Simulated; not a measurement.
**Ga2C: one candidate structure**

Where does Ga2C go from the start given, cadmium chloride type (R-3m, No. 166)?

Method: DFT PBE, scalar-relativistic, plane waves, PAW.

5 further runs of the same task are left out: 5 set aside as unsound or not needed.

## (1) Starting point

Symmetry: R-3m, No. 166, trigonal system. The conventional cell has a = 3.233 Å, b = 3.233 Å, c = 14.647 Å, α = 90.00°, β = 90.00°, γ = 120.00°. Ga (site symmetry 3m) is surrounded by 3 C at 2.23 Å. C (site symmetry -3m) is surrounded by 6 Ga at 2.23 Å.

Coordinates:

```
Ga C
1.0
     1.61648    0.93328    4.88219
    -1.61648    0.93328    4.88219
     0.00000   -1.86655    4.88219
Ga C
2 1
Direct
  0.75000 0.75000 0.75000
  0.25000 0.25000 0.25000
  0.00000 0.00000 0.00000
```

This is candidate A: cadmium chloride type (R-3m, No. 166).

## (2) Quick check of gap, pressure and forces (candidate A)

File input.yaml:

```yaml
crystal:
  lattice:
    - [1.6164811991, 0.9332758555, 4.8821867381]
    - [-1.6164811991, 0.9332758555, 4.8821867381]
    - [0.0, -1.8665517109, 4.8821867381]
  atoms:
    - { symbol: Ga, position: [0.75, 0.75, 0.75] }
    - { symbol: Ga, position: [0.25, 0.25, 0.25] }
    - { symbol: C, position: [0.0, 0.0, 0.0] }
basis:
  ecutwfc: 420
kpoints:
  mp_grid: { grid: [6, 6, 6] }
hamiltonian:
  xc: pbe
scf:
  occupations: { method: gaussian, width: 0.1 }
  lower_state_search: "off"
output:
  forces: true
  stress: true
  eigenvalues: true
```

Started as:

```sh
dft run input.yaml --threads 1 --pin off --max-ram 2560MiB --backend cpu --events-out ev --progress --plain --runs-dir out
```

The program printed, shortened:

```text
Warning: RAYON_NUM_THREADS=1 ignored (pool sized by the plan → 1); use --threads N
[...]
Pseudopotentials: kind: paw
Pseudopotential: Ga, paw, valence charge 13, recommended cutoff 420 eV (normal), Ga.paw
Pseudopotential: C, paw, valence charge 4, recommended cutoff 420 eV (normal), C.paw
Functional definition: PBE
[...]
Crystal: 3 atoms, lattice volume = 44.192 Å³
Basis set: ecut = 420 eV, 881 PW (Γ), FFT grids on a1−a3, a2−a3, a3, exchange–correlation on 48×48×72 points (8 copies of the dense FFT grid, shifted against one another)
Bands: 19, of which v1, the nominal top of the filled ones, is band 15 counted from 1 (14 counted from 0)
Symmetry: 12 space group operations
[...]
Free energy (F): -7814.618417 eV
[...]
E sigma→0 (E₀):  -7814.612607 eV
Entropy (-TS):   -0.011621 eV (-3.874 meV/atom)
Fermi energy:    9.305854 eV
[...]
--- Forces (eV/Å), atoms counted from 1 ---
  atom   1  Ga     0.00000000    -0.00000000    -0.69432464
  atom   2  Ga     0.00000000     0.00000000     0.69432464
  atom   3  C     -0.00000000    -0.00000000     0.00000000
[...]
--- Stress (GPa, compression-positive) ---
       -3.530146       0.000000       0.000000
        0.000000      -3.530146      -0.000000
       -0.000000      -0.000000     -10.424723
  P = ⅓ Tr σ = -5.8283 GPa (-58.283 kbar)
--- Band table (eV; the first three rows and the last of 32) ---
  k-point 0: bands = ["-5.1074", "-5.0939", "-5.0939", "-5.0589", "-5.0589", "-5.0093", "-4.9687", "-4.9687", "-4.8714", "-4.8714", "-3.9333", "3.4388", "3.9276", "9.8480", "9.8480", "14.0572", "14.5466", "16.5078", "16.5078"]
[...]
```

Run time: 1.8 s. Hardware: 1 thread of Arm Neoverse V1, shared host; peak memory 0.3 GiB.

The probe gives pressure -5.8 GPa, largest force 0.69 eV/Å, gap on this mesh none (metal). With stress or forces this large, a rough relaxation on a coarse mesh goes ahead of the careful one.

[end of part 1 of 3]
